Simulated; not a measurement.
# BOMe3 alone in a box

A gas-phase reference: BOMe3 in a box wide enough to part it from its images, to get its energy and shape.

Computed with an electronic-structure code (DFT PBE+D3(BJ), scalar-relativistic, plane waves, PAW, unless a step's input says otherwise).

## (1) The starting structure

Bond lengths (14 of 15 bonds, heavy atoms first): C1–O2 1.398 Å, O2–B3 1.500 Å, B3–O4 1.441 Å, O4–C5 1.436 Å, B3–O6 1.497 Å, O6–C7 1.398 Å, C1–H8 1.115 Å, C1–H9 1.114 Å, C1–H10 1.105 Å, C5–H11 1.107 Å, C5–H12 1.103 Å, C5–H13 1.118 Å, C7–H14 1.105 Å, C7–H15 1.107 Å. Angles (14 of 24 angles, heavy atoms first): C1–O2–B3 108.9°, O2–B3–O4 119.7°, O2–B3–O6 116.9°, O4–B3–O6 120.3°, B3–O4–C5 109.7°, B3–O6–C7 109.3°, O2–C1–H8 111.1°, O2–C1–H9 114.3°, O2–C1–H10 108.9°, O4–C5–H11 112.3°, O4–C5–H12 108.2°, O4–C5–H13 110.4°, O6–C7–H14 113.0°, O6–C7–H15 108.6°.

Coordinates:

```xyz
16

C     7.9140    9.3340    6.8771
O     8.4986    8.4410    5.9743
B     8.4489    7.0602    6.5573
O     9.6504    6.4628    7.0832
C     9.7215    6.6872    8.4998
O     7.2888    6.1999    6.1616
C     6.4029    6.0956    7.2381
H     6.8079    9.1985    6.9178
H     8.3396    9.2913    7.9058
H     8.0626   10.3648    6.5069
H     8.8108    6.3404    9.0257
H    10.5746    6.1127    8.8972
H     9.9123    7.7674    8.7134
H     6.0537    7.0768    7.6064
H     5.5000    5.5516    6.9009
H     6.8398    5.5000    8.1004
```

## (2) Relaxing the molecule

The input, input.yaml:

```yaml
crystal:
  lattice:
    - [16.0746220775, 0.0, 0.0]
    - [0.0, 15.8647641713, 0.0]
    - [0.0, 0.0, 15.0]
  atoms:
    - { symbol: C, position: [0.492327767, 0.5883502258, 0.4584737135] }
    - { symbol: O, position: [0.5286938435, 0.5320601858, 0.3982888095] }
    - { symbol: B, position: [0.5256031725, 0.445021309, 0.4371517179] }
    - { symbol: O, position: [0.6003505618, 0.4073655928, 0.4722115214] }
    - { symbol: C, position: [0.604775585, 0.42150989, 0.5666503942] }
    - { symbol: O, position: [0.4534345142, 0.3907943024, 0.4107733697] }
    - { symbol: C, position: [0.3983204292, 0.3842228904, 0.4825392952] }
    - { symbol: H, position: [0.4235188859, 0.579805269, 0.4611889433] }
    - { symbol: H, position: [0.5188045066, 0.5856582964, 0.5270538494] }
    - { symbol: H, position: [0.5015708044, 0.6533197758, 0.4337947328] }
    - { symbol: H, position: [0.5481172095, 0.399650804, 0.6017111905] }
    - { symbol: H, position: [0.6578457662, 0.3852986817, 0.5931468571] }
    - { symbol: H, position: [0.6166407803, 0.4895998077, 0.5808908639] }
    - { symbol: H, position: [0.3765984896, 0.4460724477, 0.5070934453] }
    - { symbol: H, position: [0.3421542338, 0.3499328363, 0.4600630324] }
    - { symbol: H, position: [0.4255052922, 0.3466802242, 0.5400275718] }
  symmetry: { detect: false }
basis:
  ecutwfc: 420
kpoints:
  mp_grid: { grid: [1, 1, 1] }
hamiltonian:
  xc: pbe
  dispersion: d3bj
scf:
  occupations: { method: gaussian, width: 0.005 }
output:
  forces: true
  eigenvalues: true
relax:
  adjacent_minimum: "off"
  f_tol: 0.01
  max_steps: 120
```

Command:

```console
dft run input.yaml --threads 4 --pin off --max-ram 11264MiB --backend cpu --events-out ev --progress --plain --runs-dir out
```

Output:

```text
Warning: RAYON_NUM_THREADS=4 ignored (pool sized by the plan → 4); use --threads N
Engine: dft, x86_64-unknown-linux-gnu
Pseudopotentials: kind: paw
Pseudopotential: C, paw, valence charge 4, recommended cutoff 420 eV (normal), C.paw
Pseudopotential: O, paw, valence charge 6, recommended cutoff 420 eV (normal), O.paw
Pseudopotential: B, paw, valence charge 3, recommended cutoff 420 eV (normal), B.paw
Pseudopotential: H, paw, valence charge 1, recommended cutoff 420 eV (normal), H.paw
Functional definition: PBE
  parameter kappa = 0.804
  parameter beta = 0.06672455060314922
  exchange = pbe_x(kappa = kappa, mu = beta*pi^2/3)
  correlation = pbe_c(beta = beta)
Crystal: 16 atoms, lattice volume = 3825.301 Å³
Basis set: ecut = 420 eV, 74791 PW (Γ), exchange–correlation on 216×216×216 points (8 copies of the dense FFT grid, shifted against one another)
Bands: 37, of which v1, the nominal top of the filled ones, is band 21 counted from 1 (20 counted from 0)
Symmetry: 1 space group operations
k-points: 1
Non-local potential: C, projectors of the file, l = 0: 2, l = 1: 2, l = 2: 1
Non-local potential: O, projectors of the file, l = 0: 2, l = 1: 2, l = 2: 1
Non-local potential: B, projectors of the file, l = 0: 2, l = 1: 2, l = 2: 1
Non-local potential: H, projectors of the file, l = 0: 2, l = 1: 1
PAW form: soft (Blöchl's): semilocal exchange-correlation on the pseudo side does not see the compensation charge
PAW one-centre angular grid: C, 110 points (default); XC on 64 Gauss nodes
PAW one-centre angular grid: O, 110 points (default); XC on 64 Gauss nodes
PAW one-centre angular grid: B, 110 points (default); XC on 64 Gauss nodes
PAW one-centre angular grid: H, 110 points (default); XC on 64 Gauss nodes
Initial density: superposition of atomic densities (neutral atoms: chi_scale 0, normalization atom), corrected by the library's trained network
Initial wavefunctions: pseudopotential atomic-orbital guess
Functional: x = pbe(κ = 0.804, μ = 0.2195149727645171), c = pbe(β = 0.06672455060314922)
SCF iter   1: F=—  HF=-2754.720861 eV  |F-HF|=—  |Δ(HF+E_count)|=         —  Δρ=1.86e-3  dr2=1.65e-1  ethr=1.77e-3  ⟨swp⟩=13.0  Hψ=303  notcnv=0  defer=2
preconditioner: auto → Resta (q_TF=auto, 1.286 Å⁻¹)  ε∞=1.1  [insulator: Δε(μ)=4.203 eV  Ē_g=11.338 eV  σ=0.005 eV  W_gap=1.00  n_scr=138 (ndim 8)  ℏωp=3.6 eV  f_vac=0.915  D(μ)=0.00/eV (n_scr^D=0)  ε∞_Penn≈1.1  vacuum switching on, ρ_ref=9.3e-3 e/Å³]
SCF iter   2: F=—  HF=-2754.701764 eV  |F-HF|=—  |Δ(HF+E_count)|=   1.91e-2  Δρ=1.33e-3  dr2=4.58e-2  ethr=3.94e-4  ⟨swp⟩=4.0  Hψ=76  notcnv=0  defer=11
SCF iter   3: F=—  HF=-2754.696875 eV  |F-HF|=—  |Δ(HF+E_count)|=   4.89e-3  Δρ=3.74e-4  dr2=4.94e-3  ethr=1.09e-4  ⟨swp⟩=3.0  Hψ=57  notcnv=0  defer=11
SCF iter   4: F=—  HF=-2754.703038 eV  |F-HF|=—  |Δ(HF+E_count)|=   6.16e-3  Δρ=1.10e-4  dr2=4.39e-4  ethr=1.18e-5  ⟨swp⟩=6.0  Hψ=59  notcnv=0  defer=11
SCF iter   5: F=—  HF=-2754.704097 eV  |F-HF|=—  |Δ(HF+E_count)|=   1.06e-3  Δρ=2.54e-5  dr2=1.70e-5  ethr=1.05e-6  ⟨swp⟩=6.0  Hψ=76  notcnv=0  defer=11
SCF iter   6: F=—  HF=-2754.704158 eV  |F-HF|=—  |Δ(HF+E_count)|=   6.11e-5  Δρ=1.14e-5  dr2=4.32e-6  ethr=5.95e-9  ⟨swp⟩=30.0  Hψ=373  notcnv=0
iter 7 did not close the SCF: its close was put off until two iterations running show no level that it waits for move by more than its bar (scf_convergence_deferred on its scf_iter line)
SCF iter   7: F=-2754.704161 eV  HF=-2754.704161 eV  |F-HF|=3.28e-7  |Δ(HF+E_count)|=   3.04e-6  Δρ=4.43e-6  dr2=6.22e-7  ethr=5.95e-9  ⟨swp⟩=18.0  Hψ=279  notcnv=0
SCF iter   8: F=-2754.704161 eV  HF=-2754.704161 eV  |F-HF|=1.75e-7  |Δ(HF+E_count)|=   1.45e-7  Δρ=1.11e-6  dr2=2.70e-8  ethr=1.48e-9  ⟨swp⟩=9.0  Hψ=208  notcnv=0
SCF 1 converged in 8 iterations: F = -2754.704161 eV  dr2 = 2.70e-8
relax step   1: F+E_penalty+E_count = -2754.70416134 eV  Δ(F+E_penalty+E_count) = +0.000e0 eV  max|allowed force component| = 3.364e0 eV/Å  Δτ_max = 0.0000 Å  (8 SCF iters, dr2 threshold 2.50e-6 eV, accepted)
[... from here on, the SCF cycles and remarks between the steps are left out ...]
relax step   2: F+E_penalty+E_count = -2755.20708135 eV  Δ(F+E_penalty+E_count) = -5.029e-1 eV  max|allowed force component| = 2.269e0 eV/Å  Δτ_max = 0.1943 Å  (6 SCF iters, dr2 threshold 1.00e-4 eV, accepted)
relax step   3: F+E_penalty+E_count = -2755.53198318 eV  Δ(F+E_penalty+E_count) = -3.249e-1 eV  max|allowed force component| = 1.124e0 eV/Å  Δτ_max = 0.1937 Å  (6 SCF iters, dr2 threshold 1.00e-4 eV, accepted)
relax step   4: F+E_penalty+E_count = -2755.89328497 eV  Δ(F+E_penalty+E_count) = -3.613e-1 eV  max|allowed force component| = 8.403e-1 eV/Å  Δτ_max = 0.2000 Å  (6 SCF iters, dr2 threshold 1.00e-4 eV, accepted)
relax step   5: F+E_penalty+E_count = -2756.14762427 eV  Δ(F+E_penalty+E_count) = -2.543e-1 eV  max|allowed force component| = 3.222e-1 eV/Å  Δτ_max = 0.1998 Å  (6 SCF iters, dr2 threshold 1.00e-4 eV, accepted)
relax step   6: F+E_penalty+E_count = -2756.33537702 eV  Δ(F+E_penalty+E_count) = -1.878e-1 eV  max|allowed force component| = 2.777e-1 eV/Å  Δτ_max = 0.1998 Å  (6 SCF iters, dr2 threshold 1.53e-5 eV, accepted)
relax step   7: F+E_penalty+E_count = -2756.48113505 eV  Δ(F+E_penalty+E_count) = -1.458e-1 eV  max|allowed force component| = 4.778e-1 eV/Å  Δτ_max = 0.1960 Å  (6 SCF iters, dr2 threshold 1.13e-5 eV, accepted)
relax step   8: F+E_penalty+E_count = -2756.61937463 eV  Δ(F+E_penalty+E_count) = -1.382e-1 eV  max|allowed force component| = 2.624e-1 eV/Å  Δτ_max = 0.1998 Å  (5 SCF iters, dr2 threshold 1.00e-4 eV, accepted)
relax step   9: F+E_penalty+E_count = -2756.71600826 eV  Δ(F+E_penalty+E_count) = -9.663e-2 eV  max|allowed force component| = 9.609e-2 eV/Å  Δτ_max = 0.1999 Å  (6 SCF iters, dr2 threshold 2.08e-5 eV, accepted)
relax step  10: F+E_penalty+E_count = -2756.76551968 eV  Δ(F+E_penalty+E_count) = -4.951e-2 eV  max|allowed force component| = 5.079e-2 eV/Å  Δτ_max = 0.2000 Å  (9 SCF iters, dr2 threshold 1.24e-6 eV, accepted)
relax step  11: F+E_penalty+E_count = -2756.77125751 eV  Δ(F+E_penalty+E_count) = -5.738e-3 eV  max|allowed force component| = 1.763e-2 eV/Å  Δτ_max = 0.0602 Å  (7 SCF iters, dr2 threshold 3.46e-7 eV, accepted)
relax step  12: F+E_penalty+E_count = -2756.77213302 eV  Δ(F+E_penalty+E_count) = -8.755e-4 eV  max|allowed force component| = 1.275e-1 eV/Å  Δτ_max = 0.0886 Å  (9 SCF iters, accepted)
relax step  13: F+E_penalty+E_count = -2756.77435895 eV  Δ(F+E_penalty+E_count) = -2.226e-3 eV  max|allowed force component| = 5.057e-2 eV/Å  Δτ_max = 0.0180 Å  (7 SCF iters, dr2 threshold 1.96e-6 eV, accepted)
relax step  14: F+E_penalty+E_count = -2756.77680133 eV  Δ(F+E_penalty+E_count) = -2.442e-3 eV  max|allowed force component| = 1.334e-2 eV/Å  Δτ_max = 0.0517 Å  (8 SCF iters, dr2 threshold 4.02e-7 eV, accepted)
relax step  15: F+E_penalty+E_count = -2756.72991187 eV  Δ(F+E_penalty+E_count) = +4.689e-2 eV  max|allowed force component| = 5.727e-1 eV/Å  Δτ_max = 0.1979 Å  (8 SCF iters, rejected (line search))
relax step  16: F+E_penalty+E_count = -2756.77932093 eV  Δ(F+E_penalty+E_count) = -2.520e-3 eV  max|allowed force component| = 4.472e-2 eV/Å  Δτ_max = 0.0665 Å  (8 SCF iters, accepted)
relax step  17: F+E_penalty+E_count = -2756.77441614 eV  Δ(F+E_penalty+E_count) = +4.905e-3 eV  max|allowed force component| = 2.334e-1 eV/Å  Δτ_max = 0.0976 Å  (8 SCF iters, dr2 threshold 1.39e-7 eV, rejected (line search))
relax step  18: F+E_penalty+E_count = -2756.78124626 eV  Δ(F+E_penalty+E_count) = -1.925e-3 eV  max|allowed force component| = 4.635e-2 eV/Å  Δτ_max = 0.0488 Å  (7 SCF iters, accepted)
relax step  19: F+E_penalty+E_count = -2756.78291005 eV  Δ(F+E_penalty+E_count) = -1.664e-3 eV  max|allowed force component| = 9.105e-2 eV/Å  Δτ_max = 0.0488 Å  (7 SCF iters, dr2 threshold 2.15e-6 eV, accepted)
relax step  20: F+E_penalty+E_count = -2756.78281814 eV  Δ(F+E_penalty+E_count) = +9.191e-5 eV  max|allowed force component| = 1.439e-1 eV/Å  Δτ_max = 0.0716 Å  (6 SCF iters, dr2 threshold 8.29e-6 eV, rejected (line search))
relax step  21: F+E_penalty+E_count = -2756.78291009 eV  Δ(F+E_penalty+E_count) = -3.757e-8 eV  max|allowed force component| = 9.106e-2 eV/Å  Δτ_max = 0.0000 Å  (8 SCF iters, accepted)
relax step  22: F+E_penalty+E_count = -2756.78281816 eV  Δ(F+E_penalty+E_count) = +9.193e-5 eV  max|allowed force component| = 1.431e-1 eV/Å  Δτ_max = 0.0715 Å  (6 SCF iters, dr2 threshold 8.29e-6 eV, rejected (line search))
relax step  23: F+E_penalty+E_count = -2756.78339943 eV  Δ(F+E_penalty+E_count) = -4.893e-4 eV  max|allowed force component| = 6.372e-2 eV/Å  Δτ_max = 0.0357 Å  (7 SCF iters, accepted)
relax step  24: F+E_penalty+E_count = -2756.78627269 eV  Δ(F+E_penalty+E_count) = -2.873e-3 eV  max|allowed force component| = 1.012e-2 eV/Å  Δτ_max = 0.0375 Å  (7 SCF iters, dr2 threshold 1.99e-6 eV, accepted)
relax step  25: F+E_penalty+E_count = -2756.78742176 eV  Δ(F+E_penalty+E_count) = -1.149e-3 eV  max|allowed force component| = 6.933e-2 eV/Å  Δτ_max = 0.0550 Å  (8 SCF iters, accepted)
relax step  26: F+E_penalty+E_count = -2756.78796809 eV  Δ(F+E_penalty+E_count) = -5.463e-4 eV  max|allowed force component| = 8.205e-2 eV/Å  Δτ_max = 0.0261 Å  (6 SCF iters, dr2 threshold 3.00e-7 eV, accepted)
relax step  27: F+E_penalty+E_count = -2756.78908681 eV  Δ(F+E_penalty+E_count) = -1.119e-3 eV  max|allowed force component| = 4.422e-2 eV/Å  Δτ_max = 0.0205 Å  (5 SCF iters, dr2 threshold 6.73e-6 eV, accepted)
relax step  28: F+E_penalty+E_count = -2756.79050540 eV  Δ(F+E_penalty+E_count) = -1.419e-3 eV  max|allowed force component| = 3.498e-2 eV/Å  Δτ_max = 0.0493 Å  (6 SCF iters, dr2 threshold 5.68e-7 eV, accepted)
relax step  29: F+E_penalty+E_count = -2756.79104639 eV  Δ(F+E_penalty+E_count) = -5.410e-4 eV  max|allowed force component| = 6.023e-2 eV/Å  Δτ_max = 0.0498 Å  (7 SCF iters, dr2 threshold 3.55e-7 eV, accepted)
relax step  30: F+E_penalty+E_count = -2756.79145744 eV  Δ(F+E_penalty+E_count) = -4.111e-4 eV  max|allowed force component| = 4.179e-2 eV/Å  Δτ_max = 0.0063 Å  (5 SCF iters, dr2 threshold 2.27e-6 eV, accepted)
relax step  31: F+E_penalty+E_count = -2756.79197822 eV  Δ(F+E_penalty+E_count) = -5.208e-4 eV  max|allowed force component| = 2.889e-3 eV/Å  Δτ_max = 0.0163 Å  (7 SCF iters, dr2 threshold 8.41e-7 eV, accepted)
relax step  32: F+E_penalty+E_count = -2756.79197822 eV  Δ(F+E_penalty+E_count) = -8.276e-10 eV  max|allowed force component| = 2.912e-3 eV/Å  Δτ_max = 0.0000 Å  (2 SCF iters, accepted)
relax step  33: F+E_penalty+E_count = -2756.79231906 eV  Δ(F+E_penalty+E_count) = -3.408e-4 eV  max|allowed force component| = 1.142e-2 eV/Å  Δτ_max = 0.0337 Å  (7 SCF iters, accepted)
relax step  34: F+E_penalty+E_count = -2756.79229431 eV  Δ(F+E_penalty+E_count) = +2.474e-5 eV  max|allowed force component| = 4.501e-2 eV/Å  Δτ_max = 0.0492 Å  (7 SCF iters, dr2 threshold 1.30e-7 eV, rejected (line search))
relax step  35: F+E_penalty+E_count = -2756.79250710 eV  Δ(F+E_penalty+E_count) = -1.880e-4 eV  max|allowed force component| = 8.277e-3 eV/Å  Δτ_max = 0.0240 Å  (6 SCF iters, accepted)
relax step  36: F+E_penalty+E_count = -2756.79257063 eV  Δ(F+E_penalty+E_count) = -6.354e-5 eV  max|allowed force component| = 1.968e-2 eV/Å  Δτ_max = 0.0339 Å  (7 SCF iters, accepted)
relax step  37: F+E_penalty+E_count = -2756.79259748 eV  Δ(F+E_penalty+E_count) = -2.685e-5 eV  max|allowed force component| = 2.300e-2 eV/Å  Δτ_max = 0.0045 Å  (6 SCF iters, dr2 threshold 2.03e-7 eV, accepted)
relax step  38: F+E_penalty+E_count = -2756.79261586 eV  Δ(F+E_penalty+E_count) = -1.838e-5 eV  max|allowed force component| = 1.057e-2 eV/Å  Δτ_max = 0.0051 Å  (6 SCF iters, dr2 threshold 5.29e-7 eV, accepted)
relax step  39: F+E_penalty+E_count = -2756.79264637 eV  Δ(F+E_penalty+E_count) = -3.051e-5 eV  max|allowed force component| = 4.740e-3 eV/Å  Δτ_max = 0.0106 Å  (7 SCF iters, accepted)
SCF converged after 7 iterations
Free energy (F): -2756.792646 eV
Harris-Foulkes:  -2756.792646 eV  (|F-HF|=4.50e-10)
Internal energy: -2756.792646 eV  (E = F + TS)
E sigma→0 (E₀):  -2756.792646 eV
Fermi energy:    -3.401672 eV
--- Per-component energies (eV) ---
  E_band       = -537.005622
  E_kinetic    = 974.036380
  E_local      = -9350.154465  (includes V_loc(G=0)·N_el)
  E_nonlocal   = 252.834043
  E_hartree    = 4162.277014
  E_xc         = -475.976048
  E_vxc        = -599.643984  (∫ρ·V_xc dr)
  E_paw        = -857.747971  (= ΣΔE_a)
  E_vpaw       = -138.628194  (= ΣTr[D̂ρ^β])
  E_aug_tail   = -0.005061  (compensation charges beyond the density's cutoff)
  E_ewald      = 2538.225322
  E_disp       = -0.281860  (pairwise vdW)
  E_smearing   = -0.000000  (= −TS)
  E_closure    = 0.000000  (closes the sum)
  Σ components = -2756.792646   (vs F -2756.792646, Δ=0.00e0)
--- Forces (eV/Å), atoms counted from 1 ---
  atom   1  C     -0.00222551     0.00387994    -0.00014288
  atom   2  O     -0.00081430    -0.00125793    -0.00136649
  atom   3  B     -0.00046043     0.00034995     0.00094328
  atom   4  O      0.00029527     0.00116331    -0.00129913
  atom   5  C      0.00266885     0.00041835     0.00277482
  atom   6  O      0.00169656    -0.00084560    -0.00020995
  atom   7  C     -0.00278268    -0.00273250     0.00153750
  atom   8  H      0.00138777     0.00131258     0.00444949
  atom   9  H      0.00420176    -0.00110859    -0.00315054
  atom  10  H     -0.00308033    -0.00388520    -0.00020767
  atom  11  H      0.00036092    -0.00297428    -0.00333977
  atom  12  H     -0.00110027     0.00360110    -0.00173208
  atom  13  H     -0.00243643    -0.00130894     0.00289736
  atom  14  H      0.00061061     0.00073890    -0.00474070
  atom  15  H      0.00412728    -0.00044360     0.00178575
  atom  16  H     -0.00244844     0.00308495     0.00179510
  max |Σ_I F_I| component: 7.57e-6 eV/Å
--- Band table (eV) ---
  k-point 0: bands = ["-25.9780", "-24.9493", "-24.9488", "-16.9511", "-16.6482", "-16.6474", "-12.8073", "-12.1092", "-12.1089", "-11.1306", "-10.4206", "-10.4196", "-10.3351", "-10.3344", "-9.8496", "-7.8260", "-7.6136", "-7.3034", "-7.3028", "-6.4097", "-6.4091", "-0.3942", "0.0800", "0.0893", "0.2749", "0.3391", "0.5102", "0.6031", "0.7326", "0.8038", "0.9394", "0.9670", "1.0075", "1.0212", "1.1157", "1.1873", "1.1951"]
--- Relaxed structure (39 steps of the walk, 34 accepted, 0 SCFs on fresh bases) ---
  F+E_penalty+E_count = -2756.79264637 eV   max|allowed force component| = 4.740e-3 eV/Å
  atoms:
    - { symbol: C, position: [0.49082982635782246, 0.6070172135278321, 0.44358211830542915] }
    - { symbol: O, position: [0.5363626921373265, 0.5411095873200483, 0.4862994811748145] }
    - { symbol: B, position: [0.5008758954498912, 0.4628439580742799, 0.49572488940181436] }
    - { symbol: O, position: [0.5443221507548829, 0.3991296012372591, 0.5366972399097024] }
    - { symbol: C, position: [0.6263609163269819, 0.4147391097226318, 0.5693010179914738] }
    - { symbol: O, position: [0.42194829229077346, 0.44828302651019, 0.4641599263505467] }
    - { symbol: C, position: [0.3854941139846339, 0.3667388808152097, 0.47416528626257887] }
    - { symbol: H, position: [0.4744663884852749, 0.5897518311480074, 0.37479367398276536] }
    - { symbol: H, position: [0.43319459441756747, 0.6213889285810748, 0.48001771720909536] }
    - { symbol: H, position: [0.5307903207272182, 0.6630192532323329, 0.44276674777169317] }
    - { symbol: H, position: [0.6261503854572611, 0.46424088490740767, 0.620603571851634] }
    - { symbol: H, position: [0.649207696935234, 0.35575926441465966, 0.5984870160685679] }
    - { symbol: H, position: [0.6682134887086256, 0.4343606382306258, 0.5151691500392823] }
    - { symbol: H, position: [0.3797783884891977, 0.3495281097319948, 0.5449079626939867] }
    - { symbol: H, position: [0.32341804897931026, 0.36918006121634483, 0.44398771741390536] }
    - { symbol: H, position: [0.42284864219799967, 0.3182521903300998, 0.44039579147271024] }
```

Run time: 4.3 min. Hardware: 4 threads of Intel Xeon Platinum 8259CL at 2.50GHz (Skylake/Cascade Lake), shared host; peak memory 2 GiB.

| step | energy from step 1 (eV) | largest force component (eV/Å) |
| --- | --- | --- |
| 1 | 0.0000 | 3.3638 |
| 3 | -0.8278 | 1.1243 |
| 5 | -1.4435 | 0.3222 |
| 7 | -1.7770 | 0.4778 |
| 9 | -2.0118 | 0.0961 |
| 11 | -2.0671 | 0.0176 |
| 13 | -2.0702 | 0.0506 |
| 15 | -2.0258 | 0.5727 |
| 17 | -2.0703 | 0.2334 |
| 19 | -2.0787 | 0.0910 |
| 21 | -2.0787 | 0.0911 |
| 23 | -2.0792 | 0.0637 |
| 25 | -2.0833 | 0.0693 |
| 27 | -2.0849 | 0.0442 |
| 29 | -2.0869 | 0.0602 |
| 31 | -2.0878 | 0.0029 |
| 33 | -2.0882 | 0.0114 |
| 35 | -2.0883 | 0.0083 |
| 37 | -2.0884 | 0.0230 |
| 39 | -2.0885 | 0.0047 |

After: Bond lengths (14 of 15 bonds, heavy atoms first): C1–O2 1.428 Å, O2–B3 1.374 Å, B3–O4 1.374 Å, O4–C5 1.428 Å, B3–O6 1.374 Å, O6–C7 1.428 Å, C1–H8 1.099 Å, C1–H9 1.100 Å, C1–H10 1.096 Å, C5–H11 1.100 Å, C5–H12 1.096 Å, C5–H13 1.099 Å, C7–H14 1.100 Å, C7–H15 1.096 Å. Angles (14 of 24 angles, heavy atoms first): C1–O2–B3 119.7°, O2–B3–O4 120.0°, O2–B3–O6 120.0°, O4–B3–O6 120.0°, B3–O4–C5 119.7°, B3–O6–C7 119.7°, O2–C1–H8 111.2°, O2–C1–H9 111.1°, O2–C1–H10 107.3°, O4–C5–H11 111.1°, O4–C5–H12 107.3°, O4–C5–H13 111.2°, O6–C7–H14 111.1°, O6–C7–H15 107.3°.

## (3) Outcome

| quantity | value |
| --- | --- |
| energy | -2756.7926 eV |
| shortest bond | 1.096 Å |
| gap between highest filled and lowest empty level | 6.01 eV |

**Reading.** The run has no spin polarisation, as suits a closed shell.
